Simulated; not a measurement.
# Mg3Zr: one candidate structure, part 2 of 2

Where does Mg3Zr go from the start given, Li3N type (P6/mmm, No. 191)?

DFT PBE, scalar-relativistic, plane waves, PAW. The steps go on from the part before.

## (4) The relaxation

input.yaml

```yaml
crystal:
  lattice:
    - [5.2251359085, 0.0, 0.0]
    - [-2.6125679543, 4.525100435, 0.0]
    - [0.0, 0.0, 6.033189726]
  atoms:
    - { symbol: Mg, position: [0.0, 0.0, 0.5] }
    - { symbol: Mg, position: [0.3333333333, 0.6666666667, 0.0] }
    - { symbol: Mg, position: [0.6666666667, 0.3333333333, 0.0] }
    - { symbol: Zr, position: [0.0, 0.0, 0.0] }
basis:
  ecutwfc: 420
kpoints:
  mp_grid: { grid: [12, 12, 8] }
hamiltonian:
  xc: pbe
scf:
  occupations: { method: gaussian, width: 0.1 }
output:
  forces: true
  stress: true
  eigenvalues: true
relax:
  adjacent_minimum: "off"
  f_tol: 0.01
  max_steps: 80
  cell: { stress_tol: 0.05 }
```

Command:

```sh
> dft run input.yaml --threads 1 --pin off --max-ram 2560MiB --backend cpu --events-out ev --progress --plain --runs-dir out
```

Log (excerpt; [...] marks lines left out):

```text
Warning: RAYON_NUM_THREADS=1 ignored (pool sized by the plan → 1); use --threads N
[...]
Pseudopotentials: kind: paw
Pseudopotential: Mg, paw, valence charge 10, recommended cutoff 420 eV (normal), Mg.paw
Pseudopotential: Zr, paw, valence charge 12, recommended cutoff 420 eV (normal), Zr.paw
Functional definition: PBE
[...]
Crystal: 4 atoms, lattice volume = 142.650 Å³
Basis set: ecut = 420 eV, 2787 PW (Γ), exchange–correlation on 72×72×90 points (8 copies of the dense FFT grid, shifted against one another)
Bands: 26, of which v1, the nominal top of the filled ones, is band 21 counted from 1 (20 counted from 0)
Symmetry: 24 space group operations
Space group: P6/mmm (ITA 191), of the structure as read, at distance tolerance 5.2e-5 Å
k-points: 95 of 1152
[...]
SCF iter   1: F=—  HF=-9951.860526 eV  |F-HF|=—  |Δ(HF+E_count)|=         —  Δρ=2.88e-3  dr2=4.22e-2  ethr=1.77e-3  ⟨swp⟩=5.9  Hψ=10861  notcnv=0
[...]
--- Stress (GPa, compression-positive) ---
       -0.000930       0.000000      -0.000000
        0.000000      -0.000930       0.000000
       -0.000000       0.000000       0.002333
  P = ⅓ Tr σ = 0.0002 GPa (0.002 kbar)
--- Band table (eV; the first three rows and the last of 95) ---
[... band rows left out ...]
[...]
--- Relaxed structure (3 steps of the walk, 3 accepted, 1 SCFs on fresh bases) ---
  F+E_penalty+E_count = -9951.85916300 eV   max|allowed force component| = 2.371e-17 eV/Å   (the final SCF, on the basis selected at the relaxed cell)
  cell:  # Å, volume = 143.4804 Å³
    - [5.231772362566347, 2.8904079786008154e-11, 0.0]
    - [-2.615886181308205, 4.530847772785335, 0.0]
    - [0.0, 0.0, 6.052910537432701]
  atoms:
    - { symbol: Mg, position: [-1.2577721108357302e-35, 6.6501629780554605e-37, 0.5000000000000001] }
    - { symbol: Mg, position: [0.3333333333333333, 0.6666666666666667, 0.0] }
    - { symbol: Mg, position: [0.6666666666666669, 0.33333333333333337, 0.0] }
    - { symbol: Zr, position: [-5.918039544505873e-36, -2.2167209920401685e-37, 0.0] }
```

It took 80 s on 1 thread of Arm Neoverse V1, shared host; peak memory 0.56 GiB.

Relaxation path:

```csv
step,energy from step 1 (eV/cell),largest force component (eV/Å),pressure (GPa),volume (Å³)
1,0.0000,0.0000,0.13,142.65
2,-0.0003,0.0000,0.03,143.23
3,-0.0004,0.0000,0.00,143.48
4,-0.0004,0.0000,0.00,143.48
```

Step 1 is the start. Step 4 repeats the geometry before it on a plane-wave basis chosen anew for that cell, so its energy need not be comparable with the rows above.

|  | before | after | change |
| --- | --- | --- | --- |
| a (Å) | 5.225 | 5.232 | +0.1 % |
| b (Å) | 5.225 | 5.232 | +0.1 % |
| c (Å) | 6.033 | 6.053 | +0.3 % |
| volume (Å³/atom) | 35.66 | 35.87 | +0.6 % |
| shortest distance (Å) | 3.017 | 3.021 | +0.1 % |
| space group (0.01 Å) | P6/mmm | P6/mmm | same |

Forces and stress were held to the start's 24 operations: a distortion of lower symmetry was not tested.

## (5) Variant: mp_grid.grid [18, 18, 12]

input.yaml

```yaml
crystal:
  lattice:
    - [5.2317723626, 0.0, 0.0]
    - [-2.6158861813, 4.5308477728, 0.0]
    - [0.0, 0.0, 6.0529105374]
  atoms:
    - { symbol: Mg, position: [0.0, 0.0, 0.5] }
    - { symbol: Mg, position: [0.3333333333, 0.6666666667, 0.0] }
    - { symbol: Mg, position: [0.6666666667, 0.3333333333, 0.0] }
    - { symbol: Zr, position: [0.0, 0.0, 0.0] }
basis:
  ecutwfc: 420
kpoints:
  mp_grid: { grid: [18, 18, 12] }
hamiltonian:
  xc: pbe
scf:
  occupations: { method: gaussian, width: 0.1 }
output:
  forces: true
  eigenvalues: true
  stress: true
```

Command:

```sh
> dft run input.yaml --threads 1 --pin off --max-ram 2560MiB --backend cpu --events-out ev --progress --plain --runs-dir out
```

Log (excerpt; [...] marks lines left out):

```text
Warning: RAYON_NUM_THREADS=1 ignored (pool sized by the plan → 1); use --threads N
[...]
Pseudopotentials: kind: paw
Pseudopotential: Mg, paw, valence charge 10, recommended cutoff 420 eV (normal), Mg.paw
Pseudopotential: Zr, paw, valence charge 12, recommended cutoff 420 eV (normal), Zr.paw
Functional definition: PBE
[...]
Crystal: 4 atoms, lattice volume = 143.480 Å³
Basis set: ecut = 420 eV, 2823 PW (Γ), exchange–correlation on 72×72×90 points (8 copies of the dense FFT grid, shifted against one another)
Bands: 26, of which v1, the nominal top of the filled ones, is band 21 counted from 1 (20 counted from 0)
Symmetry: 24 space group operations
Space group: P6/mmm (ITA 191), of the structure as read, at distance tolerance 5.2e-5 Å
k-points: 259 of 3888
[...]
SCF iter   1: F=—  HF=-9951.860037 eV  |F-HF|=—  |Δ(HF+E_count)|=         —  Δρ=2.84e-3  dr2=4.18e-2  ethr=1.77e-3  ⟨swp⟩=5.9  Hψ=29511  notcnv=0
[...]
SCF iter   6: F=-9951.858489 eV  HF=-9951.858489 eV  |F-HF|=7.26e-10  |Δ(HF+E_count)|=   1.67e-7  Δρ=1.56e-6  dr2=3.35e-9  ethr=2.38e-10  ⟨swp⟩=6.7  Hψ=28065  notcnv=0
[...]
SCF converged after 6 iterations
Free energy (F): -9951.858489 eV
[...]
E sigma→0 (E₀):  -9951.850369 eV
Entropy (-TS):   -0.016241 eV (-4.060 meV/atom)
Fermi energy:    3.424151 eV
[...]
--- Forces (eV/Å), atoms counted from 1 ---
  atom   1  Mg     0.00000000    -0.00000000     0.00000000
  atom   2  Mg     0.00000000     0.00000000     0.00000000
  atom   3  Mg    -0.00000000    -0.00000000     0.00000000
  atom   4  Zr    -0.00000000    -0.00000000     0.00000000
[...]
--- Stress (GPa, compression-positive) ---
       -0.015516       0.000000       0.000000
       -0.000000      -0.015516       0.000000
        0.000000       0.000000      -0.001652
  P = ⅓ Tr σ = -0.0109 GPa (-0.109 kbar)
--- Band table (eV; the first three rows and the last of 259) ---
[... band rows left out ...]
[...]
```

Wall time 51 s (1 thread of Arm Neoverse V1, shared host); peak memory 0.85 GiB.

```csv
run,ending,energy change,pressure (GPa),gap (eV),force (eV/Å),cycles,time
step 4,converged,0,0.0,0.00,0.00,-,80 s
variant,converged,+0.2 meV/atom,0.0,0.00,0.00,6,51 s
```

Changing the k-point mesh hardly moves the energy: +0.2 meV/atom.

## (6) Results

The summary covers parts 1 to 2. Changes of volume or cell count from the first structure of part 1.

Formation energies count from the elements, computed with the same settings in runs not shown here.

| quantity | value |
| --- | --- |
| cell | a = 5.232 Å, b = 5.232 Å, c = 6.053 Å, α = 90.00°, β = 90.00°, γ = 120.00° |
| space group | P6/mmm (No. 191) |
| volume | 35.87 Å³/atom |
| gap on the mesh | none (metal) |
| formation energy from the elements | +0.847 eV/atom |

**Reading.** The space group stayed P6/mmm, and from the first guess the volume went from 22.44 to 35.87 Å³/atom. The formation energy of +0.85 eV/atom is positive, so the elements lie lower than this structure; another structure of the compound can lie lower.
